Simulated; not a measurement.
# AlP: the cost of one run

Program: an electronic-structure code. Level of theory: DFT PBE+D3(BJ), scalar-relativistic, plane waves, PAW. These are calculated values, not measurements.

4 further runs of the same task are left out: 1 that didn't finish, 3 set aside as unsound or not needed.

### Step 1. The structure to begin with

It takes space group P3m1 (No. 156, trigonal). Conventional cell: a = 3.926 Å, b = 3.926 Å, c = 28.000 Å, α = 90.00°, β = 90.00°, γ = 120.00°. Around Al (site symmetry 3m) lie 3 P at 2.27 Å. P (site symmetry 3m) is surrounded by 3 Al at 2.27 Å.

As a file:

```
Al P
1.0
     3.92631    0.00000    0.00000
    -1.96315    3.40028    0.00000
     0.00000    0.00000   28.00000
Al P
1 1
Direct
  0.33333 0.66667 0.50016
  0.66667 0.33333 0.49984
```

This sheet was relaxed beforehand with the same method; its gap on the mesh is 2.39 eV.

### Step 3. Setting up the map

Atoms count from 1 in the order of the input.

The upper layer of a bilayer is slid over the lower one; relaxed at each slide: the heights of all atoms; the origin of the map has Al3 above Al1.

The axes are (1) slide of the upper layer along the first cell vector, from Al3 above Al1: 6 values from 0.000 to 0.833, periodic; (2) slide of the upper layer along the second cell vector, from Al3 above Al1: 6 values from 0.000 to 0.833, periodic.

Relaxed at each point: the heights of all atoms. Points are written as (first, second).

The two vectors of the plane (Å): (3.926, 0.000, 0.000); (-1.963, 3.400, 0.000).

(The set-up runs are not shown.)

### Step 4. The run at (0/6, 0/6) of the map's two axes

Contents of input.yaml:

```yaml
crystal:
  lattice:
    - [3.9263056458, 0.0, 0.0]
    - [-1.9631528229, 3.4002804323, 0.0]
    - [0.0, 0.0, 17.5175017991]
  atoms:
    - { symbol: Al, position: [0.3333333333, 0.6666666667, 0.2573854966] }
    - { symbol: P, position: [0.6666666667, 0.3333333333, 0.2568859448] }
    - { symbol: Al, position: [0.3333333333, 0.6666666667, 0.491936687] }
    - { symbol: P, position: [0.6666666667, 0.3333333333, 0.4914371352] }
basis:
  ecutwfc: 420
kpoints:
  mp_grid: { grid: [9, 9, 1] }
hamiltonian:
  xc: pbe
  pseudopotentials: { kind: paw, paw: { folder: soft_1 } }
  dispersion: d3bj
scf:
  occupations: { method: gaussian, width: 0.05 }
output:
  forces: true
  eigenvalues: true
relax:
  adjacent_minimum: "off"
  f_tol: 0.003
  max_steps: 20
  constraints: [{ site: 1 }, { sites: [0, 2, 3], fix: xy }]
efield:
  axis: 3
  dipole_correction: true
  ramp_width: 0.04
```

On the command line:

```console
> dft run input.yaml --threads 1 --pin off --max-ram 3072MiB --backend cpu --events-out ev --progress --plain --runs-dir out
```

What time and memory should one allow on 1 thread of Arm Neoverse V1, shared host?

About 35 s, with a peak of 0.36 GiB.
